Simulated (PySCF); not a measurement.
# C₂H₆O₂Si₂: core binding energies at several levels of theory, part 3 of 4

PySCF 2.14.0. Atoms count from 0. Earlier steps stand in the parts before.

## Step 7: X-ray photoelectron lines: HF, X2C

The job: settings as JSON, then the geometry in Å.

```
{"job": {"kind": "xps", "xc": "HF"}, "charge": 0, "multiplicity": 1}
C      2.045832     1.233480    -1.470989
C      1.346405     0.317851    -1.078483
Si     0.300413    -1.070827    -0.483599
O      1.245499    -2.242247     0.187199
O     -0.751872    -0.459890     0.623827
Si    -1.839243     0.686683     1.120573
H      2.660124     2.043293    -1.823823
H     -0.429997    -1.710984    -1.597849
H      1.928285    -1.958212     0.801955
H     -1.255749     2.053293     0.973667
H     -3.087532     0.596363     0.305956
H     -2.163559     0.435075     2.553022
```

Method: delta-SCF UKS HF, pcX-2 on the ionised atom, pcseg-1 elsewhere, spin-free X2C.

What it wrote:

```text
ground state, core basis on atom 0 (C), 153 functions
  cycle   1  E = -807.93240694  |g| = 6.86e-01
  cycle   2  E = -808.02266861  |g| = 3.87e-01
  cycle   3  E = -808.05122878  |g| = 7.43e-02
  cycle   4  E = -808.05290115  |g| = 1.17e-02
  cycle   5  E = -808.05294756  |g| = 4.76e-03
  cycle   6  E = -808.05295295  |g| = 1.17e-03
  cycle   7  E = -808.05295369  |g| = 3.59e-04
  E(ground) = -808.05295369 Eh
hole in C 1s of atom 0
  cycle   1  E = -796.79184956  |g| = 1.48e+00
  cycle   2  E = -797.02571255  |g| = 9.72e-01
  cycle   3  E = -797.33734692  |g| = 2.15e-01
  cycle   4  E = -797.35781174  |g| = 5.43e-02
  cycle   5  E = -797.36025536  |g| = 2.86e-02
  cycle   6  E = -797.36243702  |g| = 2.67e-02
  cycle   7  E = -797.36508919  |g| = 2.48e-02
  cycle   8  E = -797.37201509  |g| = 1.86e-02
  cycle   9  E = -797.37397868  |g| = 3.44e-03
  cycle  10  E = -797.37394153  |g| = 3.93e-03
  cycle  11  E = -797.37401124  |g| = 1.04e-03
  cycle  12  E = -797.37401413  |g| = 3.07e-04
  E(ion) = -797.37401413 Eh   <S^2> = 1.2553   hole on atom = 1.000   binding energy = 290.589 eV
ground state, core basis on atom 1 (C), 153 functions
  cycle   1  E = -808.05497402  |g| = 2.76e-02
  cycle   2  E = -808.05505437  |g| = 8.92e-03
  cycle   3  E = -808.05506816  |g| = 5.66e-03
  cycle   4  E = -808.05507574  |g| = 3.51e-04
  E(ground) = -808.05507574 Eh
hole in C 1s of atom 1
  cycle   1  E = -796.82174713  |g| = 1.49e+00
  cycle   2  E = -797.04293255  |g| = 9.73e-01
  cycle   3  E = -797.35955168  |g| = 2.26e-01
  cycle   4  E = -797.38121570  |g| = 4.92e-02
  cycle   5  E = -797.38333799  |g| = 2.66e-02
  cycle   6  E = -797.38554834  |g| = 2.47e-02
  cycle   7  E = -797.38853274  |g| = 2.29e-02
  cycle   8  E = -797.39442837  |g| = 1.70e-02
  cycle   9  E = -797.39580136  |g| = 8.88e-03
  cycle  10  E = -797.39556610  |g| = 9.28e-03
  cycle  11  E = -797.39598811  |g| = 8.59e-04
  cycle  12  E = -797.39598947  |g| = 5.59e-04
  cycle  13  E = -797.39599035  |g| = 2.12e-04
  E(ion) = -797.39599035 Eh   <S^2> = 1.2335   hole on atom = 1.000   binding energy = 290.048 eV
ground state, core basis on atom 2 (Si), 164 functions
  cycle   1  E = -808.13697818  |g| = 8.15e-02
  cycle   2  E = -808.13748659  |g| = 1.16e-02
  cycle   3  E = -808.13751318  |g| = 3.44e-03
  cycle   4  E = -808.13751609  |g| = 8.82e-04
  cycle   5  E = -808.13751641  |g| = 4.22e-04
  E(ground) = -808.13751641 Eh
hole in Si 1s of atom 2
  cycle   1  E = -739.13863630  |g| = 4.32e+00
  cycle   2  E = -740.04272143  |g| = 1.01e+00
  cycle   3  E = -740.15285278  |g| = 1.86e-01
  cycle   4  E = -740.16450824  |g| = 8.49e-02
  cycle   5  E = -740.16792823  |g| = 1.10e-02
  cycle   6  E = -740.16800812  |g| = 4.15e-03
  cycle   7  E = -740.16802696  |g| = 1.79e-03
  cycle   8  E = -740.16803139  |g| = 1.00e-03
  cycle   9  E = -740.16803373  |g| = 6.02e-04
  cycle  10  E = -740.16803513  |g| = 4.87e-04
  E(ion) = -740.16803513 Eh   <S^2> = 0.7536   hole on atom = 1.000   binding energy = 1849.544 eV
hole in Si 2p of atom 2
  cycle   1  E = -803.85869460  |g| = 1.21e+00
  cycle   2  E = -804.11325051  |g| = 4.45e-01
  cycle   3  E = -804.16066635  |g| = 1.08e-01
  cycle   4  E = -804.16569199  |g| = 3.29e-02
  cycle   5  E = -804.16631121  |g| = 8.31e-03
  cycle   6  E = -804.16638405  |g| = 4.15e-03
  cycle   7  E = -804.16641357  |g| = 2.03e-03
  cycle   8  E = -804.16642102  |g| = 1.02e-03
  cycle   9  E = -804.16642349  |g| = 4.73e-04
  E(ion) = -804.16642349 Eh   <S^2> = 0.7580   hole on atom = 1.002   binding energy = 108.059 eV
  2p3/2 = 107.872 eV   2p1/2 = 108.468 eV
ground state, core basis on atom 3 (O), 153 functions
  cycle   1  E = -808.08442606  |g| = 3.64e-02
  cycle   2  E = -808.08454601  |g| = 8.72e-03
  cycle   3  E = -808.08455681  |g| = 4.95e-03
  cycle   4  E = -808.08456142  |g| = 6.06e-04
  cycle   5  E = -808.08456158  |g| = 2.79e-04
  E(ground) = -808.08456158 Eh
hole in O 1s of atom 3
  cycle   1  E = -787.50715618  |g| = 2.20e+00
  cycle   2  E = -788.04545983  |g| = 1.12e+00
  cycle   3  E = -788.30575548  |g| = 9.64e-02
  cycle   4  E = -788.30839827  |g| = 2.24e-02
  cycle   5  E = -788.30871592  |g| = 1.41e-02
  cycle   6  E = -788.30887390  |g| = 5.42e-03
  cycle   7  E = -788.30890786  |g| = 1.73e-03
  cycle   8  E = -788.30891087  |g| = 8.52e-04
  cycle   9  E = -788.30891172  |g| = 3.44e-04
  E(ion) = -788.30891172 Eh   <S^2> = 0.7676   hole on atom = 1.000   binding energy = 538.123 eV
ground state, core basis on atom 4 (O), 153 functions
  cycle   1  E = -808.08879440  |g| = 5.89e-02
  cycle   2  E = -808.08916055  |g| = 3.00e-02
  cycle   3  E = -808.08931403  |g| = 5.99e-03
  cycle   4  E = -808.08932080  |g| = 7.64e-04
  cycle   5  E = -808.08932094  |g| = 3.74e-04
  E(ground) = -808.08932094 Eh
hole in O 1s of atom 4
  cycle   1  E = -787.51938649  |g| = 2.21e+00
  cycle   2  E = -788.05637416  |g| = 1.16e+00
  cycle   3  E = -788.34159949  |g| = 9.98e-02
  cycle   4  E = -788.34434907  |g| = 2.57e-02
  cycle   5  E = -788.34468069  |g| = 1.46e-02
  cycle   6  E = -788.34484991  |g| = 5.05e-03
  cycle   7  E = -788.34487621  |g| = 1.74e-03
  cycle   8  E = -788.34487833  |g| = 5.82e-04
  cycle   9  E = -788.34487880  |g| = 2.70e-04
  E(ion) = -788.34487880 Eh   <S^2> = 0.7673   hole on atom = 1.000   binding energy = 537.274 eV
ground state, core basis on atom 5 (Si), 164 functions
  cycle   1  E = -808.12409417  |g| = 8.94e-02
  cycle   2  E = -808.12456095  |g| = 3.81e-02
  cycle   3  E = -808.12478829  |g| = 1.15e-02
  cycle   4  E = -808.12481333  |g| = 8.77e-04
  cycle   5  E = -808.12481365  |g| = 3.17e-04
  E(ground) = -808.12481365 Eh
hole in Si 1s of atom 5
  cycle   1  E = -739.15467095  |g| = 4.31e+00
  cycle   2  E = -740.10148394  |g| = 9.86e-01
  cycle   3  E = -740.18716551  |g| = 8.74e-02
  cycle   4  E = -740.18884101  |g| = 3.49e-02
  cycle   5  E = -740.18929651  |g| = 7.17e-03
  cycle   6  E = -740.18933421  |g| = 2.78e-03
  cycle   7  E = -740.18934696  |g| = 1.49e-03
  cycle   8  E = -740.18935271  |g| = 6.90e-04
  cycle   9  E = -740.18935366  |g| = 2.99e-04
  E(ion) = -740.18935366 Eh   <S^2> = 0.7542   hole on atom = 1.000   binding energy = 1848.618 eV
hole in Si 2p of atom 5
  cycle   1  E = -803.87038874  |g| = 1.20e+00
  cycle   2  E = -804.15449935  |g| = 3.75e-01
  cycle   3  E = -804.17682644  |g| = 3.58e-02
  cycle   4  E = -804.17725843  |g| = 1.94e-02
  cycle   5  E = -804.17743103  |g| = 5.93e-03
  cycle   6  E = -804.17747137  |g| = 2.96e-03
  cycle   7  E = -804.17748738  |g| = 1.32e-03
  cycle   8  E = -804.17749026  |g| = 6.61e-04
  cycle   9  E = -804.17749084  |g| = 2.33e-04
  E(ion) = -804.17749084 Eh   <S^2> = 0.7561   hole on atom = 1.002   binding energy = 107.412 eV
  2p3/2 = 107.200 eV   2p1/2 = 107.795 eV
```

Wall time 45 s (1 thread of Arm Neoverse V2, shared host); peak memory 0.61 GiB.

Binding energies by hole, beside the orbital energy of the ground state; the difference holds orbital relaxation and, for a density functional, its self-interaction error:

| hole | stands for | environment | ΔSCF (eV; 2p as the shell's mean) | −ε (eV) | ⟨S²⟩ |
| --- | --- | --- | --- | --- | --- |
| C1s on C0 | C0 | terminal alkyne carbon | 290.59 (doubtful) | 306.4 | 1.255 |
| C1s on C1 | C1 | alkyne carbon | 290.05 (doubtful) | 305.7 | 1.233 |
| Si1s on Si2 | Si2 | silicon bonded to C, 2 O, H | 1849.54 | 1877.5 | 0.754 |
| Si2p on Si2 | Si2 | silicon bonded to C, 2 O, H | 108.07 | 116.4 | 0.758 |
| O1s on O3 | O3 | oxygen bonded to Si, H | 538.12 | 559.9 | 0.768 |
| O1s on O4 | O4 | oxygen bonded to 2 Si | 537.27 | 559.7 | 0.767 |
| Si1s on Si5 | Si5 | silicon bonded to O, 3 H | 1848.62 | 1876.8 | 0.754 |
| Si2p on Si5 | Si5 | silicon bonded to O, 3 H | 107.40 | 115.8 | 0.756 |

Doubtful: the ion did not converge, its hole moved, or its ⟨S²⟩ is well above 0.75.

With the spin-orbit splitting: Si2 2p3/2 107.87, 2p1/2 108.47 eV; Si5 2p3/2 107.20, 2p1/2 107.79 eV. The table gives each 2p level as the mean over the whole 2p shell (two parts 2p3/2, one part 2p1/2), which differs a little from the single hole in the log.

## Step 8: Core holes by ΔSCF: SCAN, X2C

The job, as its differences from that of step 7:

```diff
@@ -1,2 +1,2 @@
-{"job": {"kind": "xps", "xc": "HF"}, "charge": 0, "multiplicity": 1}
+{"job": {"kind": "xps", "basis": "pcX-1"}, "charge": 0, "multiplicity": 1}
 C      2.045832     1.233480    -1.470989
```

With the program's defaults for keys left out, this is: delta-SCF UKS SCAN, pcX-1 on the ionised atom, pcseg-1 elsewhere, spin-free X2C.

What it wrote:

```text
ground state, core basis on atom 0 (C), 132 functions
  cycle   1  E = -810.17727087  |g| = 9.93e-01
  cycle   2  E = -809.67886241  |g| = 1.85e+00
  cycle   3  E = -810.35241619  |g| = 2.64e-01
  cycle   4  E = -810.36645712  |g| = 1.43e-01
  cycle   5  E = -810.37025432  |g| = 7.63e-02
  cycle   6  E = -810.37175770  |g| = 1.40e-02
  cycle   7  E = -810.37179710  |g| = 6.09e-03
  cycle   8  E = -810.37180219  |g| = 9.64e-04
  cycle   9  E = -810.37180276  |g| = 1.40e-04
  E(ground) = -810.44667223 Eh
hole in C 1s of atom 0
  cycle   1  E = -799.11094867  |g| = 1.50e+00
  cycle   2  E = -794.47935660  |g| = 2.54e+00
  cycle   3  E = -799.13442235  |g| = 9.45e-01
  cycle   4  E = -799.37619273  |g| = 7.83e-01
  cycle   5  E = -799.64996834  |g| = 2.65e-01
  cycle   6  E = -799.67311113  |g| = 1.44e-01
  cycle   7  E = -799.68204849  |g| = 3.71e-02
  cycle   8  E = -799.68277548  |g| = 2.16e-02
  cycle   9  E = -799.68312692  |g| = 9.57e-03
  cycle  10  E = -799.68334813  |g| = 5.67e-03
  cycle  11  E = -799.68343317  |g| = 2.58e-03
  cycle  12  E = -799.68344588  |g| = 7.95e-04
  cycle  13  E = -799.68344654  |g| = 2.08e-04
  E(ion) = -799.75692349 Eh   <S^2> = 0.8546   hole on atom = 1.000   binding energy = 290.883 eV
ground state, core basis on atom 1 (C), 132 functions
  cycle   1  E = -810.36932889  |g| = 6.65e-02
  cycle   2  E = -810.36102997  |g| = 1.87e-01
  cycle   3  E = -810.37035174  |g| = 9.74e-03
  cycle   4  E = -810.37037297  |g| = 4.14e-03
  cycle   5  E = -810.37037727  |g| = 1.78e-03
  cycle   6  E = -810.37037852  |g| = 3.43e-04
  E(ground) = -810.44526852 Eh
hole in C 1s of atom 1
  cycle   1  E = -799.12813914  |g| = 1.50e+00
  cycle   2  E = -793.66610401  |g| = 2.61e+00
  cycle   3  E = -798.63775354  |g| = 1.13e+00
  cycle   4  E = -799.61092601  |g| = 4.09e-01
  cycle   5  E = -799.62088935  |g| = 3.91e-01
  cycle   6  E = -799.69284314  |g| = 5.98e-02
  cycle   7  E = -799.69484574  |g| = 2.85e-02
  cycle   8  E = -799.69533644  |g| = 1.25e-02
  cycle   9  E = -799.69565449  |g| = 7.56e-03
  cycle  10  E = -799.69582328  |g| = 6.37e-03
  cycle  11  E = -799.69585968  |g| = 3.51e-03
  cycle  12  E = -799.69587340  |g| = 9.89e-04
  cycle  13  E = -799.69587557  |g| = 2.56e-04
  E(ion) = -799.76921945 Eh   <S^2> = 0.8581   hole on atom = 1.000   binding energy = 290.510 eV
ground state, core basis on atom 2 (Si), 144 functions
  cycle   1  E = -810.47161147  |g| = 1.87e-01
  cycle   2  E = -810.46855954  |g| = 1.19e-01
  cycle   3  E = -810.46198042  |g| = 1.92e-01
  cycle   4  E = -810.47218029  |g| = 1.34e-02
  cycle   5  E = -810.47221341  |g| = 4.24e-03
  cycle   6  E = -810.47221688  |g| = 8.80e-04
  cycle   7  E = -810.47221678  |g| = 3.17e-04
  E(ground) = -810.50445765 Eh
hole in Si 1s of atom 2
  cycle   1  E = -741.48987304  |g| = 4.35e+00
  cycle   2  E = -741.32239693  |g| = 2.22e+00
  cycle   3  E = -741.45576733  |g| = 1.36e+00
  cycle   4  E = -742.26847162  |g| = 6.89e-01
  cycle   5  E = -742.50162829  |g| = 2.27e-01
  cycle   6  E = -742.52729471  |g| = 6.75e-02
  cycle   7  E = -742.52874918  |g| = 3.37e-02
  cycle   8  E = -742.52921210  |g| = 7.90e-03
  cycle   9  E = -742.52924931  |g| = 1.75e-03
  cycle  10  E = -742.52925166  |g| = 8.73e-04
  cycle  11  E = -742.52925174  |g| = 4.49e-04
  E(ion) = -742.57061297 Eh   <S^2> = 0.7519   hole on atom = 1.000   binding energy = 1848.574 eV
hole in Si 2p of atom 2
  cycle   1  E = -806.15422499  |g| = 1.23e+00
  cycle   2  E = -805.80082338  |g| = 1.25e+00
  cycle   3  E = -806.14747096  |g| = 7.56e-01
  cycle   4  E = -806.43921864  |g| = 2.34e-01
  cycle   5  E = -806.46443350  |g| = 8.07e-02
  cycle   6  E = -806.46729596  |g| = 2.94e-02
  cycle   7  E = -806.46765051  |g| = 1.08e-02
  cycle   8  E = -806.46769766  |g| = 3.10e-03
  cycle   9  E = -806.46770387  |g| = 7.24e-04
  cycle  10  E = -806.46770346  |g| = 5.01e-04
  cycle  11  E = -806.46770352  |g| = 1.30e-04
  E(ion) = -806.51113774 Eh   <S^2> = 0.7514   hole on atom = 1.003   binding energy = 108.664 eV
  2p3/2 = 108.492 eV   2p1/2 = 109.115 eV
ground state, core basis on atom 3 (O), 132 functions
  cycle   1  E = -810.37157996  |g| = 3.49e-02
  cycle   2  E = -810.37116984  |g| = 4.66e-02
  cycle   3  E = -810.37154449  |g| = 2.90e-02
  cycle   4  E = -810.37176408  |g| = 6.25e-03
  cycle   5  E = -810.37177189  |g| = 2.75e-03
  cycle   6  E = -810.37177551  |g| = 3.22e-04
  E(ground) = -810.44307347 Eh
hole in O 1s of atom 3
  cycle   1  E = -789.76676010  |g| = 2.21e+00
  cycle   2  E = -787.47117695  |g| = 2.51e+00
  cycle   3  E = -790.27400151  |g| = 7.37e-01
  cycle   4  E = -790.36459719  |g| = 5.97e-01
  cycle   5  E = -790.51168094  |g| = 3.18e-01
  cycle   6  E = -790.56413557  |g| = 1.03e-01
  cycle   7  E = -790.56818243  |g| = 3.57e-02
  cycle   8  E = -790.56870915  |g| = 5.83e-03
  cycle   9  E = -790.56872501  |g| = 2.30e-03
  cycle  10  E = -790.56872874  |g| = 8.13e-04
  cycle  11  E = -790.56872942  |g| = 2.13e-04
  E(ion) = -790.64133967 Eh   <S^2> = 0.7608   hole on atom = 1.000   binding energy = 538.833 eV
ground state, core basis on atom 4 (O), 132 functions
  cycle   1  E = -810.37344361  |g| = 4.01e-02
  cycle   2  E = -810.37278124  |g| = 6.98e-02
  cycle   3  E = -810.37365252  |g| = 6.66e-03
  cycle   4  E = -810.37364085  |g| = 8.44e-03
  cycle   5  E = -810.37365997  |g| = 1.10e-03
  cycle   6  E = -810.37366139  |g| = 2.07e-04
  E(ground) = -810.44472431 Eh
hole in O 1s of atom 4
  cycle   1  E = -789.77383978  |g| = 2.23e+00
  cycle   2  E = -789.22019231  |g| = 2.21e+00
  cycle   3  E = -790.45284455  |g| = 5.71e-01
  cycle   4  E = -790.36851488  |g| = 6.27e-01
  cycle   5  E = -790.59077279  |g| = 1.14e-01
  cycle   6  E = -790.59632340  |g| = 5.70e-02
  cycle   7  E = -790.59754045  |g| = 1.44e-02
  cycle   8  E = -790.59764126  |g| = 4.26e-03
  cycle   9  E = -790.59765130  |g| = 7.66e-04
  cycle  10  E = -790.59765079  |g| = 2.48e-04
  E(ion) = -790.66895424 Eh   <S^2> = 0.7611   hole on atom = 1.000   binding energy = 538.126 eV
ground state, core basis on atom 5 (Si), 144 functions
  cycle   1  E = -810.46823722  |g| = 1.87e-01
  cycle   2  E = -810.46772580  |g| = 7.54e-02
  cycle   3  E = -810.46693631  |g| = 9.35e-02
  cycle   4  E = -810.46857425  |g| = 1.38e-02
  cycle   5  E = -810.46858290  |g| = 1.03e-02
  cycle   6  E = -810.46861001  |g| = 8.07e-04
  cycle   7  E = -810.46860947  |g| = 2.61e-04
  E(ground) = -810.50122793 Eh
hole in Si 1s of atom 5
  cycle   1  E = -741.51297240  |g| = 4.34e+00
  cycle   2  E = -740.22786802  |g| = 2.34e+00
  cycle   3  E = -734.06110698  |g| = 2.85e+00
  cycle   4  E = -742.37758525  |g| = 5.96e-01
  cycle   5  E = -742.45825284  |g| = 4.97e-01
  cycle   6  E = -742.55087867  |g| = 1.12e-01
  cycle   7  E = -742.55758386  |g| = 3.88e-02
  cycle   8  E = -742.55766399  |g| = 3.80e-02
  cycle   9  E = -742.55829355  |g| = 1.38e-02
  cycle  10  E = -742.55839469  |g| = 5.07e-03
  cycle  11  E = -742.55840389  |g| = 1.32e-03
  cycle  12  E = -742.55840477  |g| = 2.01e-04
  E(ion) = -742.59961112 Eh   <S^2> = 0.7521   hole on atom = 1.000   binding energy = 1847.697 eV
hole in Si 2p of atom 5
  cycle   1  E = -806.17128321  |g| = 1.22e+00
  cycle   2  E = -804.67642559  |g| = 1.45e+00
  cycle   3  E = -806.04393449  |g| = 8.35e-01
  cycle   4  E = -806.43348146  |g| = 2.79e-01
  cycle   5  E = -806.45711974  |g| = 2.34e-01
  cycle   6  E = -806.47823193  |g| = 9.91e-02
  cycle   7  E = -806.48258695  |g| = 3.95e-02
  cycle   8  E = -806.48343821  |g| = 7.62e-03
  cycle   9  E = -806.48347255  |g| = 2.44e-03
  cycle  10  E = -806.48347564  |g| = 1.04e-03
  cycle  11  E = -806.48347649  |g| = 2.99e-04
  E(ion) = -806.52721635 Eh   <S^2> = 0.7512   hole on atom = 1.002   binding energy = 108.138 eV
  2p3/2 = 107.877 eV   2p1/2 = 108.501 eV
```

It took 45 s on 1 thread of Arm Neoverse V2, shared host; peak memory 0.61 GiB.

The holes in one table. −ε is the ground-state orbital energy:

| hole | stands for | environment | ΔSCF (eV; 2p as the shell's mean) | −ε (eV) | ⟨S²⟩ |
| --- | --- | --- | --- | --- | --- |
| C1s on C0 | C0 | terminal alkyne carbon | 290.88 (doubtful) | 274.0 | 0.855 |
| C1s on C1 | C1 | alkyne carbon | 290.51 (doubtful) | 273.5 | 0.858 |
| Si1s on Si2 | Si2 | silicon bonded to C, 2 O, H | 1848.57 | 1794.9 | 0.752 |
| Si2p on Si2 | Si2 | silicon bonded to C, 2 O, H | 108.70 | 97.6 | 0.751 |
| O1s on O3 | O3 | oxygen bonded to Si, H | 538.83 | 516.7 | 0.761 |
| O1s on O4 | O4 | oxygen bonded to 2 Si | 538.13 | 516.5 | 0.761 |
| Si1s on Si5 | Si5 | silicon bonded to O, 3 H | 1847.70 | 1794.2 | 0.752 |
| Si2p on Si5 | Si5 | silicon bonded to O, 3 H | 108.09 | 97.0 | 0.751 |

Doubtful: the ion did not converge, its hole moved, or its ⟨S²⟩ is well above 0.75.

With the spin-orbit splitting: Si2 2p3/2 108.49, 2p1/2 109.12 eV; Si5 2p3/2 107.88, 2p1/2 108.50 eV. The table gives each 2p level as the mean over the whole 2p shell (two parts 2p3/2, one part 2p1/2), which differs a little from the single hole in the log.

(Continued in part 4 of 4.)
